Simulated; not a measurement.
# PdRuC4N4: what a guessed cell relaxes into, part 3 of 3

Aim: relax a trial structure of PdRuC4N4 and see where it ends.

DFT PBE, scalar-relativistic, plane waves, PAW.

### 4 Final relaxation

The end of the coarse run is made exact in the group found at a tolerance of 0.06 Å and reduced to its primitive cell. The moments had died out, so spin is switched off.

File input.yaml:

```yaml
crystal:
  lattice:
    - [5.8905905351, 0.0, 0.0]
    - [0.0, 5.8905905351, 0.0]
    - [0.0, 0.0, 5.8905905351]
  atoms:
    - { symbol: Ru, position: [0.5, 0.5, 0.5] }
    - { symbol: Pd, position: [0.0, 0.0, 0.0] }
    - { symbol: C, position: [0.1965756821, 0.1965756821, 0.1965756821] }
    - { symbol: C, position: [0.1965756821, 0.8034243179, 0.8034243179] }
    - { symbol: C, position: [0.8034243179, 0.1965756821, 0.8034243179] }
    - { symbol: C, position: [0.8034243179, 0.8034243179, 0.1965756821] }
    - { symbol: "N", position: [0.3135932735, 0.3135932735, 0.3135932735] }
    - { symbol: "N", position: [0.3135932735, 0.6864067265, 0.6864067265] }
    - { symbol: "N", position: [0.6864067265, 0.3135932735, 0.6864067265] }
    - { symbol: "N", position: [0.6864067265, 0.6864067265, 0.3135932735] }
basis:
  ecutwfc: 420
kpoints:
  mp_grid: { grid: [6, 6, 6] }
hamiltonian:
  xc: pbe
scf:
  occupations: { method: gaussian, width: 0.01 }
output:
  forces: true
  stress: true
  eigenvalues: true
relax:
  adjacent_minimum: "off"
  f_tol: 0.01
  max_steps: 80
  cell: { stress_tol: 0.05 }
```

Command:

```bash
> dft run input.yaml --threads 1 --pin off --max-ram 2560MiB --backend cpu --events-out ev --progress --plain --runs-dir out
```

Log:

```text
Warning: RAYON_NUM_THREADS=1 ignored (pool sized by the plan → 1); use --threads N
Engine: dft, x86_64-unknown-linux-gnu
Pseudopotentials: kind: paw
Pseudopotential: Ru, paw, valence charge 16, recommended cutoff 420 eV (normal), Ru.paw
Pseudopotential: Pd, paw, valence charge 18, recommended cutoff 420 eV (normal), Pd.paw
Pseudopotential: C, paw, valence charge 4, recommended cutoff 420 eV (normal), C.paw
Pseudopotential: N, paw, valence charge 5, recommended cutoff 420 eV (normal), N.paw
Functional definition: PBE
  parameter kappa = 0.804
  parameter beta = 0.06672455060314922
  exchange = pbe_x(kappa = kappa, mu = beta*pi^2/3)
  correlation = pbe_c(beta = beta)
Crystal: 10 atoms, lattice volume = 204.398 Å³
Basis set: ecut = 420 eV, 3911 PW (Γ), exchange–correlation on 80×80×80 points (8 copies of the dense FFT grid, shifted against one another)
Bands: 45, of which v1, the nominal top of the filled ones, is band 35 counted from 1 (34 counted from 0)
Symmetry: 24 space group operations
Space group: P-43m (ITA 215), of the structure as read, at distance tolerance 5.9e-5 Å
k-points: 20 of 216 (time reversal used)
Non-local potential: Ru, projectors of the file, l = 0: 3, l = 1: 2, l = 2: 2, l = 3: 1
Non-local potential: Pd, projectors of the file, l = 0: 2, l = 1: 2, l = 2: 2, l = 3: 1
Non-local potential: C, projectors of the file, l = 0: 2, l = 1: 2, l = 2: 1
Non-local potential: N, projectors of the file, l = 0: 2, l = 1: 2, l = 2: 1
PAW form: soft (Blöchl's): semilocal exchange-correlation on the pseudo side does not see the compensation charge
PAW one-centre angular grid: Ru, 590 points (default); XC on 64 Gauss nodes
PAW one-centre angular grid: Pd, 590 points (default); XC on 64 Gauss nodes
PAW one-centre angular grid: C, 110 points (default); XC on 64 Gauss nodes
PAW one-centre angular grid: N, 110 points (default); XC on 64 Gauss nodes
Initial density: superposition of atomic densities (neutral atoms: chi_scale 0, normalization atom), corrected by the library's trained network
Initial wavefunctions: pseudopotential atomic-orbital guess
Functional: x = pbe(κ = 0.804, μ = 0.2195149727645171), c = pbe(β = 0.06672455060314922)
SCF iter   1: F=—  HF=-15383.841656 eV  |F-HF|=—  |Δ(HF+E_count)|=         —  Δρ=2.79e-2  dr2=3.13e0  ethr=1.77e-3  ⟨swp⟩=5.7  Hψ=3537  notcnv=0
preconditioner: auto → Resta (q_TF=auto, 2.282 Å⁻¹)  ε∞=4.6  [insulator: Δε(μ)=0.555 eV  Ē_g=10.016 eV  σ=0.010 eV  W_gap=1.00  n_scr=32 (ndim 8)  ℏωp=19.1 eV  f_vac=0.323  D(μ)=0.00/eV (n_scr^D=0)  ε∞_Penn≈4.6]
SCF iter   2: F=—  HF=-15385.068874 eV  |F-HF|=—  |Δ(HF+E_count)|=    1.23e0  Δρ=1.03e-1  dr2=5.33e1  ethr=1.77e-3  ⟨swp⟩=3.0  Hψ=1814  notcnv=0  defer=49  recentre
preconditioner: auto → LDOS  [insulator: Δε(μ)=0.017 eV  Ē_g=9.934 eV  σ=0.010 eV  W_gap=0.72  n_scr=32 (ndim 8)  ℏωp=19.1 eV  f_vac=0.320  D(μ)=6.09/eV (n_scr^D=32)  ε∞_Penn≈4.7  β→1.0]
SCF iter   3: F=—  HF=-15383.726882 eV  |F-HF|=—  |Δ(HF+E_count)|=    1.34e0  Δρ=2.10e-2  dr2=1.82e0  ethr=1.77e-3  ⟨swp⟩=3.2  Hψ=1689  notcnv=0  defer=39
SCF iter   4: F=—  HF=-15383.596070 eV  |F-HF|=—  |Δ(HF+E_count)|=   1.31e-1  Δρ=6.52e-3  dr2=1.22e-1  ethr=1.77e-3  ⟨swp⟩=1.5  Hψ=1064  notcnv=0  defer=45
SCF iter   5: F=—  HF=-15383.598929 eV  |F-HF|=—  |Δ(HF+E_count)|=   2.86e-3  Δρ=5.75e-3  dr2=1.78e-1  ethr=1.74e-4  ⟨swp⟩=2.5  Hψ=1263  notcnv=0  defer=53
SCF iter   6: F=—  HF=-15383.589534 eV  |F-HF|=—  |Δ(HF+E_count)|=   9.40e-3  Δρ=1.56e-3  dr2=1.25e-2  ethr=1.74e-4  ⟨swp⟩=1.1  Hψ=850  notcnv=0  defer=53
SCF iter   7: F=—  HF=-15383.588665 eV  |F-HF|=—  |Δ(HF+E_count)|=   8.69e-4  Δρ=1.88e-4  dr2=1.88e-4  ethr=1.78e-5  ⟨swp⟩=1.9  Hψ=978  notcnv=0  defer=53
SCF iter   8: F=—  HF=-15383.588654 eV  |F-HF|=—  |Δ(HF+E_count)|=   1.12e-5  Δρ=1.79e-4  dr2=1.58e-4  ethr=2.68e-7  ⟨swp⟩=2.0  Hψ=1365  notcnv=0  defer=53
SCF iter   9: F=—  HF=-15383.588644 eV  |F-HF|=—  |Δ(HF+E_count)|=   1.02e-5  Δρ=1.84e-5  dr2=1.61e-6  ethr=2.26e-7  ⟨swp⟩=1.0  Hψ=847  notcnv=0  defer=53
SCF iter  10: F=—  HF=-15383.588851 eV  |F-HF|=—  |Δ(HF+E_count)|=   2.07e-4  Δρ=9.93e-6  dr2=5.41e-7  ethr=2.30e-9  ⟨swp⟩=2.2  Hψ=1269  notcnv=0  defer=53
SCF iter  11: F=-15383.588851 eV  HF=-15383.588851 eV  |F-HF|=5.93e-8  |Δ(HF+E_count)|=   3.34e-8  Δρ=3.20e-6  dr2=6.26e-8  ethr=1.43e-10  ⟨swp⟩=8.8  Hψ=3797  notcnv=0
SCF 1 converged in 11 iterations: F = -15383.588851 eV  dr2 = 6.26e-8
relax step   1: F+E_penalty+E_count = -15383.58885094 eV  Δ(F+E_penalty+E_count) = +0.000e0 eV  max|allowed force component| = 1.819e-2 eV/Å  Δτ_max = 0.0000 Å  P = +0.005 GPa  Ω = 204.398 Å³  (11 SCF iters, dr2 threshold 1.00e-7 eV, accepted)
Crystal: 10 atoms, lattice volume = 204.454 Å³
Initial density: handed on by an earlier stage of this run
Initial wavefunctions: those handed on with the density
iter 1 solved again at ethr=1.15e-7 eV; its pass at ethr=3.10e-3 eV (dr2=8.02e-5 eV) is discarded
SCF iter   1: F=—  HF=-15383.588605 eV  |F-HF|=—  |Δ(HF+E_count)|=         —  Δρ=1.82e-4  dr2=7.84e-5  ethr=1.15e-7  ⟨swp⟩=2.0  Hψ=2935  notcnv=0
preconditioner: auto → Resta (q_TF=auto, 2.282 Å⁻¹)  ε∞=4.7  [insulator: Δε(μ)=0.251 eV  Ē_g=9.954 eV  σ=0.010 eV  W_gap=1.00  n_scr=32 (ndim 8)  ℏωp=19.1 eV  f_vac=0.316  D(μ)=0.00/eV (n_scr^D=0)  ε∞_Penn≈4.7]
SCF iter   2: F=—  HF=-15383.588824 eV  |F-HF|=—  |Δ(HF+E_count)|=   2.19e-4  Δρ=3.06e-4  dr2=4.23e-4  ethr=1.12e-7  ⟨swp⟩=2.0  Hψ=1280  notcnv=0
SCF iter   3: F=—  HF=-15383.588798 eV  |F-HF|=—  |Δ(HF+E_count)|=   2.55e-5  Δρ=7.37e-5  dr2=1.68e-5  ethr=1.12e-7  ⟨swp⟩=2.1  Hψ=1066  notcnv=0
SCF iter   4: F=—  HF=-15383.588796 eV  |F-HF|=—  |Δ(HF+E_count)|=   2.21e-6  Δρ=2.88e-5  dr2=8.46e-7  ethr=2.40e-8  ⟨swp⟩=1.5  Hψ=911  notcnv=0
SCF iter   5: F=—  HF=-15383.588796 eV  |F-HF|=—  |Δ(HF+E_count)|=   1.02e-7  Δρ=5.55e-6  dr2=6.81e-8  ethr=1.21e-9  ⟨swp⟩=2.0  Hψ=1540  notcnv=0
SCF iter   6: F=-15383.588796 eV  HF=-15383.588796 eV  |F-HF|=1.09e-9  |Δ(HF+E_count)|=   4.52e-9  Δρ=2.09e-6  dr2=7.81e-9  ethr=2.96e-11  ⟨swp⟩=4.0  Hψ=2840  notcnv=0
SCF 2 converged in 6 iterations: F = -15383.588796 eV  dr2 = 7.81e-9
relax step   2: F+E_penalty+E_count = -15383.58879602 eV  Δ(F+E_penalty+E_count) = +5.492e-5 eV  max|allowed force component| = 5.432e-3 eV/Å  Δτ_max = 0.0006 Å  P = +0.010 GPa  Ω = 204.454 Å³  energy of the carried Pulay correction = -1.021e-4 eV  (6 SCF iters, dr2 threshold 2.07e-8 eV, accepted)
Initial wavefunctions: pseudopotential atomic-orbital guess (no wavefunctions were taken with the density)
iter 1 solved again at ethr=2.53e-7 eV; its pass at ethr=3.10e-3 eV (dr2=1.77e-4 eV) is discarded
SCF iter   1: F=—  HF=-15383.588593 eV  |F-HF|=—  |Δ(HF+E_count)|=         —  Δρ=3.15e-6  dr2=1.05e-8  ethr=2.53e-7  ⟨swp⟩=3.8  Hψ=6468  notcnv=0
eigensolver tolerance schedule: the retry pair's looser diagonalisation over-reported the residual by 16845.69 of it (diagonalisation noise at an unbounded share of the residual, at the tolerance the schedule requests for it); recorded, not acted on — ethr = c·dr2/N_el stays at c = 1.0e-1
preconditioner: auto → Resta (q_TF=auto, 2.282 Å⁻¹)  ε∞=4.7  [insulator: Δε(μ)=0.250 eV  Ē_g=9.954 eV  σ=0.010 eV  W_gap=1.00  n_scr=32 (ndim 8)  ℏωp=19.1 eV  f_vac=0.316  D(μ)=0.00/eV (n_scr^D=0)  ε∞_Penn≈4.7]
SCF iter   2: F=—  HF=-15383.588796 eV  |F-HF|=—  |Δ(HF+E_count)|=   2.03e-4  Δρ=1.73e-6  dr2=6.71e-9  ethr=1.50e-11  ⟨swp⟩=4.0  Hψ=2365  notcnv=0
SCF iter   3: F=—  HF=-15383.588796 eV  |F-HF|=—  |Δ(HF+E_count)|=  1.38e-10  Δρ=1.21e-6  dr2=4.97e-9  ethr=9.59e-12  ⟨swp⟩=2.4  Hψ=1308  notcnv=0
SCF iter   4: F=—  HF=-15383.588796 eV  |F-HF|=—  |Δ(HF+E_count)|=   1.05e-9  Δρ=1.79e-6  dr2=1.48e-8  ethr=7.10e-12  ⟨swp⟩=2.1  Hψ=1261  notcnv=0  recentre
SCF iter   5: F=—  HF=-15383.588796 eV  |F-HF|=—  |Δ(HF+E_count)|=  4.89e-10  Δρ=7.34e-7  dr2=2.81e-9  ethr=7.10e-12  ⟨swp⟩=2.0  Hψ=956  notcnv=0
SCF iter   6: F=—  HF=-15383.588796 eV  |F-HF|=—  |Δ(HF+E_count)|=  5.82e-11  Δρ=2.39e-7  dr2=1.01e-10  ethr=1.00e-12  ⟨swp⟩=4.0  Hψ=3393  notcnv=0
SCF iter   7: F=-15383.588796 eV  HF=-15383.588796 eV  |F-HF|=9.09e-12  |Δ(HF+E_count)|=  4.37e-11  Δρ=1.19e-7  dr2=2.36e-11  ethr=1.00e-12  ⟨swp⟩=4.0  Hψ=2801  notcnv=0
SCF 3 converged in 7 iterations: F = -15383.588796 eV  dr2 = 2.36e-11
relax step   3: F+E_penalty+E_count = -15383.58879602 eV  Δ(F+E_penalty+E_count) = -1.419e-9 eV  max|allowed force component| = 5.479e-3 eV/Å  Δτ_max = 0.0000 Å  P = +0.011 GPa  Ω = 204.454 Å³  stress off target by 1.06e-2 GPa  SCF on the basis re-selected at this cell (its energy is not comparable with the rows above)  (7 SCF iters)
basis re-selected at this cell: Δ(F+E_penalty+E_count) = -1.419e-9 eV, ΔP = +0.001 GPa vs the last step (what re-selecting the basis moved, of the pressure what is left beyond the Pulay correction that the steps carried, after the strain that the cell walked since its last selection, with what the two solves' SCF thresholds leave and, on support functions, any second-order correction that the steps lacked; it is no measure of the basis error at this ecutwfc). This SCF's stress stands 1.06e-2 GPa from its target on what of the cell is left free (relax.cell.stress_tol is 5.00e-2 GPa) and its largest allowed force component is 5.48e-3 eV/Å (relax.f_tol is 1.00e-2 eV/Å): within both
SCF converged after 7 iterations
Free energy (F): -15383.588796 eV
Harris-Foulkes:  -15383.588796 eV  (|F-HF|=9.09e-12)
Internal energy: -15383.588796 eV  (E = F + TS)
E sigma→0 (E₀):  -15383.588796 eV
Fermi energy:    2.304492 eV
--- Per-component energies (eV) ---
  E_band       = -1085.506007
  E_kinetic    = 1868.479100
  E_local      = -9180.226576  (includes V_loc(G=0)·N_el)
  E_nonlocal   = 859.715304
  E_hartree    = 3492.273921
  E_xc         = -773.554328
  E_vxc        = -968.944497  (∫ρ·V_xc dr)
  E_paw        = -8113.991871  (= ΣΔE_a)
  E_vpaw       = -649.077524  (= ΣTr[D̂ρ^β])
  E_aug_tail   = 0.000357  (compensation charges beyond the density's cutoff)
  E_ewald      = -3536.284704
  E_smearing   = -0.000000  (= −TS)
  E_closure    = 0.000000  (closes the sum)
  Σ components = -15383.588796   (vs F -15383.588796, Δ=0.00e0)
--- Forces (eV/Å), atoms counted from 1 ---
  atom   1  Ru    -0.00000000    -0.00000000     0.00000000
  atom   2  Pd     0.00000000     0.00000000    -0.00000000
  atom   3  C      0.00547856     0.00547856     0.00547856
  atom   4  C      0.00547856    -0.00547856    -0.00547856
  atom   5  C     -0.00547856     0.00547856    -0.00547856
  atom   6  C     -0.00547856    -0.00547856     0.00547856
  atom   7  N     -0.00094074    -0.00094074    -0.00094074
  atom   8  N     -0.00094074     0.00094074     0.00094074
  atom   9  N      0.00094074    -0.00094074     0.00094074
  atom  10  N      0.00094074     0.00094074    -0.00094074
  max |Σ_I F_I| component: 2.35e-16 eV/Å
--- Stress (GPa, compression-positive) ---
        0.010611       0.000000       0.000000
       -0.000000       0.010611      -0.000000
        0.000000      -0.000000       0.010611
  P = ⅓ Tr σ = 0.0106 GPa (0.106 kbar)
--- Band table (eV; the first three rows and the last of 20) ---
  k-point 0: bands = ["-82.6289", "-71.8106", "-48.3268", "-48.3268", "-48.3268", "-41.8398", "-41.8398", "-41.8398", "-15.9336", "-15.7909", "-15.7909", "-15.7909", "-6.7756", "-6.5120", "-6.5120", "-6.5120", "-3.8203", "-3.5701", "-3.5701", "-3.5701", "-3.3278", "-3.3278", "-2.2365", "-2.2365", "-2.2365", "-1.7494", "-1.7494", "-1.7494", "-0.8991", "-0.8991", "1.2848", "1.2848", "1.5199", "1.5199", "1.5199", "2.4428", "2.4428", "2.4428", "6.7893", "6.7893", "6.7893", "6.9284", "6.9284", "6.9284", "7.0963"]
  k-point 1: bands = ["-82.6289", "-71.8106", "-48.3269", "-48.3269", "-48.3269", "-41.8398", "-41.8398", "-41.8398", "-15.9274", "-15.7972", "-15.7909", "-15.7909", "-6.7597", "-6.5317", "-6.5112", "-6.5112", "-3.8225", "-3.5818", "-3.5818", "-3.5601", "-3.2856", "-3.2828", "-2.3316", "-2.2113", "-2.2113", "-1.9455", "-1.7647", "-1.7647", "-0.8082", "-0.6778", "0.9128", "1.2082", "1.4355", "1.4355", "1.8343", "2.4832", "2.5871", "2.5871", "6.7074", "6.7074", "6.7596", "6.9081", "6.9175", "6.9175", "7.2230"]
  k-point 2: bands = ["-82.6289", "-71.8107", "-48.3269", "-48.3269", "-48.3269", "-41.8398", "-41.8398", "-41.8398", "-15.9126", "-15.8119", "-15.7909", "-15.7909", "-6.7157", "-6.5834", "-6.5096", "-6.5096", "-3.8262", "-3.6042", "-3.6042", "-3.5377", "-3.1793", "-3.1700", "-2.5326", "-2.2507", "-2.1584", "-2.1584", "-1.7980", "-1.7980", "-0.6061", "-0.3099", "0.4910", "1.0208", "1.3072", "1.3072", "2.0948", "2.5771", "2.8453", "2.8453", "6.5125", "6.5125", "6.7124", "6.9056", "6.9189", "6.9189", "7.1189"]
  k-point 19: bands = ["-82.6289", "-71.8107", "-48.3269", "-48.3269", "-48.3269", "-41.8399", "-41.8399", "-41.8399", "-15.8836", "-15.8066", "-15.8066", "-15.8066", "-6.8230", "-6.5033", "-6.5033", "-6.5033", "-3.6558", "-3.5948", "-3.5948", "-3.5948", "-3.0133", "-3.0133", "-2.7120", "-2.7120", "-2.7120", "-1.6265", "-1.6265", "-1.6265", "-0.8877", "-0.8877", "1.4146", "1.4146", "1.6575", "1.6575", "1.6575", "2.4563", "2.4563", "2.4563", "6.7155", "6.7155", "6.7155", "6.9321", "6.9321", "6.9321", "7.4120"]
--- Relaxed structure (2 steps of the walk, 2 accepted, 1 SCFs on fresh bases) ---
  F+E_penalty+E_count = -15383.58879602 eV   max|allowed force component| = 5.479e-3 eV/Å   (the final SCF, on the basis selected at the relaxed cell)
  cell:  # Å, volume = 204.4541 Å³
    - [5.891129886846447, -2.407412430484045e-35, 1.925929944387236e-34]
    - [-2.407412430484045e-35, 5.891129886846447, 1.0271626370065257e-33]
    - [6.419766481290786e-35, 8.9876730738071e-34, 5.891129886846447]
  atoms:
    - { symbol: Ru, position: [0.5, 0.5, 0.5] }
    - { symbol: Pd, position: [-4.601415452425784e-22, 9.20283090485707e-22, -3.2209908166999012e-21] }
    - { symbol: C, position: [0.19663833263205158, 0.19663833263205158, 0.19663833263205158] }
    - { symbol: C, position: [0.19663833263205158, 0.8033616673679487, 0.8033616673679487] }
    - { symbol: C, position: [0.8033616673679487, 0.19663833263205158, 0.8033616673679487] }
    - { symbol: C, position: [0.8033616673679487, 0.8033616673679487, 0.19663833263205158] }
    - { symbol: N, position: [0.3136312569752644, 0.3136312569752644, 0.3136312569752644] }
    - { symbol: N, position: [0.3136312569752644, 0.6863687430247357, 0.6863687430247357] }
    - { symbol: N, position: [0.6863687430247357, 0.3136312569752644, 0.6863687430247357] }
    - { symbol: N, position: [0.6863687430247357, 0.6863687430247357, 0.3136312569752644] }
```

It took 34 s on 1 thread of Intel Xeon Platinum 8488C (Sapphire Rapids), shared host; peak memory 0.55 GiB.

Relaxation path:

```
step  E - E(step 1) (eV/cell)  largest force component (eV/Å)  pressure (GPa)  volume (Å³)
   1                   0.0000                          0.0182            0.01       204.40
   2                   0.0001                          0.0054            0.01       204.45
   3                   0.0001                          0.0055            0.01       204.45
```

Step 1 is the start. Step 3 repeats the geometry before it on a plane-wave basis chosen anew for that cell, so its energy need not be comparable with the rows above.

|  | before | after | change |
| --- | --- | --- | --- |
| a (Å) | 5.891 | 5.891 | 0.0 % |
| b (Å) | 5.891 | 5.891 | 0.0 % |
| c (Å) | 5.891 | 5.891 | 0.0 % |
| volume (Å³/atom) | 20.44 | 20.45 | 0.0 % |
| shortest distance (Å) | 1.194 | 1.194 | 0.0 % |
| space group (0.01 Å) | P-43m | P-43m | same |

The run keeps the 24 symmetry operations of the start, so it could not have lowered the symmetry.

### 5 Results

The summary covers parts 1 to 3. Changes of volume or cell count from the first structure of part 1.

| quantity | value |
| --- | --- |
| symmetry at the end (tolerance 0.02 Å) | space group P-43m (No. 215) |
| conventional cell | a = 5.891 Å, b = 5.891 Å, c = 5.891 Å, α = 90.00°, β = 90.00°, γ = 90.00° |
| volume | 20.45 Å³/atom |
| energy over the elements (uncorrected; H, N, O, F and Cl as molecules) | +0.78 eV/atom |
| gap on the mesh | 0.25 eV |

In words: The space group P-43m (No. 215) is kept, and the volume per atom grows by 0.5 % from the first guess. The formation energy is positive, so the separate elements lie lower. No finished test with a distortion of lower symmetry is shown, so the end may be a saddle point. Other magnetic orders were not searched.
